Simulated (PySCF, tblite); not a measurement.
# C11F23O3S−: electronic excitations, NMR shifts

What do calculations give for the electronic excitations, NMR shifts of C11F23O3S− (`O=S(=O)([O-])C(F)(F)C(F)(F)C(F)(F)C(F)(F)C(F)(F)C(F)(F)C(F)(F)C(F)(F)C(F)(F)C(F)(F)C(F)(F)F`)?

Programs: tblite 0.8.0 and PySCF 2.14.0, with routines of our own; each step states its level. All values are computed. Atoms count from 0.

### 1 The starting structure

38 atoms, charge -1, multiplicity 1; geometry from: force field, distance geometry or constructed start.

### 2 Geometry optimisation with GFN2-xTB

What the job is given:

```
{"job": {"kind": "relax", "xc": "GFN2-xTB", "basis": "xTB"}, "charge": -1, "multiplicity": 1}
O      4.027500     1.479000     1.652600
S      5.153600     1.639700     0.734500
O      6.454300     1.735900     1.421600
O      4.942900     2.655500    -0.295700
C      5.209300     0.062800    -0.149100
F      6.354100    -0.075600    -0.910800
F      5.245500    -1.018300     0.690100
C      4.020200    -0.061200    -1.075300
F      4.068000    -1.338800    -1.627800
F      4.172700     0.746700    -2.173300
C      2.600100     0.127400    -0.545600
F      2.329800     1.403900    -0.197500
F      1.753500    -0.098700    -1.611100
C      2.184200    -0.848900     0.538100
F      3.101200    -0.935700     1.532800
F      2.139100    -2.108400     0.008300
C      0.830500    -0.542200     1.178500
F      0.875000     0.600900     1.903000
F      0.576200    -1.533400     2.096500
C     -0.332000    -0.474100     0.209300
F     -0.336500    -1.565000    -0.602700
F     -0.212700     0.604700    -0.610500
C     -1.660800    -0.386400     0.948000
F     -1.838600    -1.491900     1.729100
F     -1.683800     0.684500     1.777000
C     -2.828300    -0.293400    -0.037700
F     -2.659700     0.790800    -0.848500
F     -2.846800    -1.376600    -0.858200
C     -4.152000    -0.171600     0.676400
F     -4.251100    -1.144600     1.639000
F     -4.202800     1.008100     1.358500
C     -5.366300    -0.293500    -0.223400
F     -5.435600    -1.552100    -0.755400
F     -6.488900    -0.176900     0.556600
C     -5.413300     0.740300    -1.334500
F     -5.274800     2.000900    -0.867300
F     -6.601600     0.689500    -1.994400
F     -4.458300     0.541000    -2.268000
```

On the command line:

```sh
$ OMP_NUM_THREADS=2 python large_run.py task.json out
```

This one command runs all jobs of the session in turn.

What it wrote:

```text
step      E/eV     max force
  0   -4027.47873    3.780
  1   -4027.95069    0.981
  2   -4027.98617    0.835
  3   -4028.02639    0.448
  4   -4028.05366    0.370
  5   -4028.07666    0.485
  6   -4028.10868    0.507
  7   -4028.13494    0.424
  8   -4028.15448    0.337
  9   -4028.17008    0.303
 10   -4028.18691    0.352
 11   -4028.20519    0.355
 12   -4028.22104    0.263
 13   -4028.23420    0.231
 14   -4028.24603    0.255
 15   -4028.25527    0.238
 16   -4028.26121    0.148
 17   -4028.26512    0.129
 18   -4028.26860    0.131
 19   -4028.27208    0.170
 20   -4028.27482    0.125
 21   -4028.27664    0.097
 22   -4028.27742    0.087
 23   -4028.27955    0.075
 24   -4028.28007    0.070
 25   -4028.28138    0.070
 26   -4028.28245    0.081
 27   -4028.28328    0.068
 28   -4028.28432    0.071
 29   -4028.28554    0.091
 30   -4028.28688    0.101
 31   -4028.28819    0.083
 32   -4028.28943    0.074
 33   -4028.29056    0.066
 34   -4028.29163    0.084
 35   -4028.29281    0.084
 36   -4028.29420    0.093
 37   -4028.29576    0.092
 38   -4028.29725    0.075
 39   -4028.29854    0.064
 40   -4028.29975    0.078
 41   -4028.30114    0.091
 42   -4028.30277    0.083
 43   -4028.30440    0.075
 44   -4028.30581    0.059
 45   -4028.30702    0.066
 46   -4028.30813    0.071
 47   -4028.30921    0.071
 48   -4028.31021    0.058
 49   -4028.31111    0.065
 50   -4028.31206    0.073
 51   -4028.31322    0.069
 52   -4028.31451    0.072
 53   -4028.31563    0.050
 54   -4028.31643    0.050
 55   -4028.31704    0.047
 56   -4028.31764    0.046
 57   -4028.31820    0.043
 58   -4028.31870    0.041
 59   -4028.31920    0.046
 60   -4028.31985    0.049
 61   -4028.32073    0.055
 62   -4028.32180    0.065
 63   -4028.32292    0.061
 64   -4028.32393    0.064
 65   -4028.32501    0.058
 66   -4028.32610    0.066
 67   -4028.32713    0.059
 68   -4028.32809    0.062
 69   -4028.32908    0.063
 70   -4028.33011    0.059
 71   -4028.33108    0.061
 72   -4028.33184    0.048
 73   -4028.33246    0.054
 74   -4028.33305    0.050
 75   -4028.33373    0.058
 76   -4028.33448    0.048
 77   -4028.33517    0.044
 78   -4028.33576    0.041
 79   -4028.33626    0.044
 80   -4028.33671    0.038
 81   -4028.33719    0.036
 82   -4028.33767    0.032
 83   -4028.33810    0.034
 84   -4028.33846    0.034
 85   -4028.33878    0.031
 86   -4028.33910    0.031
 87   -4028.33942    0.030
 88   -4028.33974    0.035
 89   -4028.34002    0.027
 90   -4028.34028    0.028
 91   -4028.34053    0.027
 92   -4028.34077    0.027
 93   -4028.34102    0.027
 94   -4028.34128    0.031
 95   -4028.34152    0.025
 96   -4028.34171    0.025
 97   -4028.34187    0.022
 98   -4028.34204    0.025
 99   -4028.34220    0.025
100   -4028.34234    0.022
101   -4028.34249    0.019
```

Run time: 5.8 s. Hardware: 2 threads of Arm Neoverse N1, shared host; peak memory 0.19 GiB.

Relaxation path:

```csv
step,energy from step 0 (eV),largest force (eV/Å)
0,0.0000,3.7791
1,-0.4720,0.9816
2,-0.5074,0.8348
3,-0.5477,0.4472
4,-0.5749,0.3701
5,-0.5979,0.4847
6,-0.6300,0.5079
7,-0.6562,0.4241
8,-0.6758,0.3365
16,-0.7825,0.1486
24,-0.8013,0.0697
32,-0.8107,0.0743
40,-0.8210,0.0781
48,-0.8315,0.0587
56,-0.8389,0.0461
64,-0.8452,0.0636
72,-0.8531,0.0480
80,-0.8580,0.0382
88,-0.8610,0.0348
97,-0.8631,0.0218
98,-0.8633,0.0250
99,-0.8635,0.0253
100,-0.8636,0.0221
101,-0.8638,0.0188
```

Distances of close pairs at the start and the end, largest changes first:

```csv
bond,before (Å),after (Å),change (Å)
S1–C4,1.808,1.895,+0.086
C16–C19,1.515,1.571,+0.056
C25–C28,1.509,1.565,+0.056
C28–C31,1.516,1.563,+0.047
C10–C13,1.517,1.562,+0.045
C19–C22,1.523,1.568,+0.045
C31–C34,1.518,1.561,+0.043
S1–O2,1.474,1.435,-0.039
```

The next job starts from the end point, and lists it.

### 3 Vibrational analysis with GFN2-xTB

What the job is given:

```
{"job": {"kind": "ir", "xc": "GFN2-xTB", "basis": "xTB"}, "charge": -1, "multiplicity": 1}
O      3.598098     1.118664     1.445790
S      4.825105     1.677941     0.911799
O      5.882381     1.902651     1.855395
O      4.665407     2.660655    -0.125661
C      5.380377     0.156954    -0.072373
F      6.547713     0.349134    -0.733707
F      5.603843    -0.871143     0.776651
C      4.314061    -0.225054    -1.096226
F      4.449565    -1.531714    -1.480417
F      4.511249     0.492220    -2.219229
C      2.809115    -0.059325    -0.734513
F      2.412462     1.207548    -0.669524
F      2.138618    -0.532786    -1.837608
C      2.276395    -0.947604     0.434912
F      3.154480    -1.262350     1.379806
F      1.958738    -2.156884    -0.112497
C      0.959133    -0.436878     1.109860
F      1.048923     0.753895     1.692690
F      0.670876    -1.324417     2.090387
C     -0.269263    -0.371012     0.132122
F     -0.295411    -1.390681    -0.741514
F     -0.208417     0.757322    -0.585110
C     -1.626092    -0.423431     0.916402
F     -1.777622    -1.655313     1.432951
F     -1.643950     0.444567     1.934932
C     -2.856609    -0.151313    -0.011349
F     -2.720511     1.010299    -0.669441
F     -2.939576    -1.126350    -0.931529
C     -4.200269    -0.068548     0.785784
F     -4.249536    -1.001304     1.748809
F     -4.274068     1.128165     1.390651
C     -5.471445    -0.253516    -0.104607
F     -5.532704    -1.516157    -0.557017
F     -6.548556    -0.069188     0.683184
C     -5.605256     0.718832    -1.318282
F     -5.397249     1.978287    -0.956292
F     -6.836868     0.634690    -1.812486
F     -4.759341     0.407538    -2.289584
```

What it wrote:

```text
mode    cm-1     km/mol
  1       8.1      0.48
  2      15.2      0.33
  3      21.1      0.87
  4      25.8      0.71
  5      31.1      0.67
  6      39.1      1.59
  7      48.5      0.16
  8      56.0      1.52
  9      57.5      0.80
 10      59.3      0.25
 11      72.3      0.36
 12      75.0      1.10
 13      85.2      0.48
 14      95.5      2.57
 15     104.6      1.32
 16     116.9      8.14
 17     134.0      7.21
 18     145.2      6.17
 19     155.1      6.54
 20     168.1      0.67
 21     177.4      1.22
 22     178.6      4.94
 23     186.5      1.64
 24     194.4      4.27
 25     194.8      1.27
 26     203.9      1.72
 27     216.2      0.19
 28     221.0      2.47
 29     221.7      5.85
 30     230.9      0.19
 31     245.4      5.08
 32     259.3      5.97
 33     262.4      1.71
 34     264.7      1.84
 35     267.9      0.24
 36     276.1      1.04
 37     285.3      1.06
 38     288.5      0.56
 39     290.9      4.04
 40     298.3      4.30
 41     316.1      0.47
 42     317.3      1.33
 43     327.0      1.15
 44     337.3      0.34
 45     343.0      0.56
 46     348.9      0.58
 47     354.2      0.63
 48     358.5      3.95
 49     383.1      1.76
 50     398.1     11.94
 51     410.5      7.47
 52     439.9     36.00
 53     460.2     22.87
 54     472.0     19.74
 55     478.5     47.49
 56     492.3     71.49
 57     496.7     57.60
 58     505.2     17.27
 59     511.4     39.50
 60     530.3     11.91
 61     532.4    315.98
 62     544.7     21.40
 63     552.4      5.63
 64     556.4      5.35
 65     568.0     12.47
 66     577.9     79.61
 67     580.4     57.20
 68     597.7     18.50
 69     619.1     84.05
 70     638.6     17.33
 71     657.0    120.88
 72     677.7     30.47
 73     697.3     34.49
 74     790.9    110.36
 75     841.4     60.39
 76     887.5     12.63
 77     940.4     54.72
 78     963.6    164.68
 79     997.5     27.72
 80    1005.8     96.45
 81    1015.3     20.80
 82    1027.6    275.90
 83    1043.4     94.99
 84    1061.1     85.73
 85    1074.1    118.60
 86    1079.7     94.50
 87    1083.7     34.81
 88    1095.7     28.92
 89    1096.1     61.91
 90    1106.9     40.77
 91    1112.3     31.00
 92    1116.1    113.10
 93    1121.8     82.51
 94    1124.6    108.89
 95    1126.0     33.71
 96    1129.2     81.58
 97    1133.5    196.69
 98    1136.7    411.02
 99    1143.5    635.38
100    1155.1    123.72
101    1170.0    145.66
102    1180.0     69.01
103    1189.6     36.39
104    1190.0     31.23
105    1215.3    609.59
106    1225.1     49.59
107    1235.1     57.13
108    1249.1    591.83
```

Run time: 12 s. Hardware: 2 threads of Arm Neoverse N1, shared host; peak memory 0.19 GiB.

Which atoms move in the most intense modes:

```csv
cm⁻¹,km/mol,atoms
532,316.0,"S1 37 %, O0 12 %, O2 10 %"
964,164.7,"C10 33 %, F12 17 %, C7 15 %"
1028,275.9,"C13 50 %, F15 18 %, C7 11 %"
1134,196.7,"C22 33 %, C19 12 %, F24 10 %"
1137,411.0,"C25 23 %, C19 15 %, C34 10 %"
1144,635.4,C34 42 %
1215,609.6,"S1 36 %, O0 25 %, O3 14 %"
1249,591.8,"S1 42 %, O2 32 %, O3 22 %"
```

(Continued in part 2 of 2.)
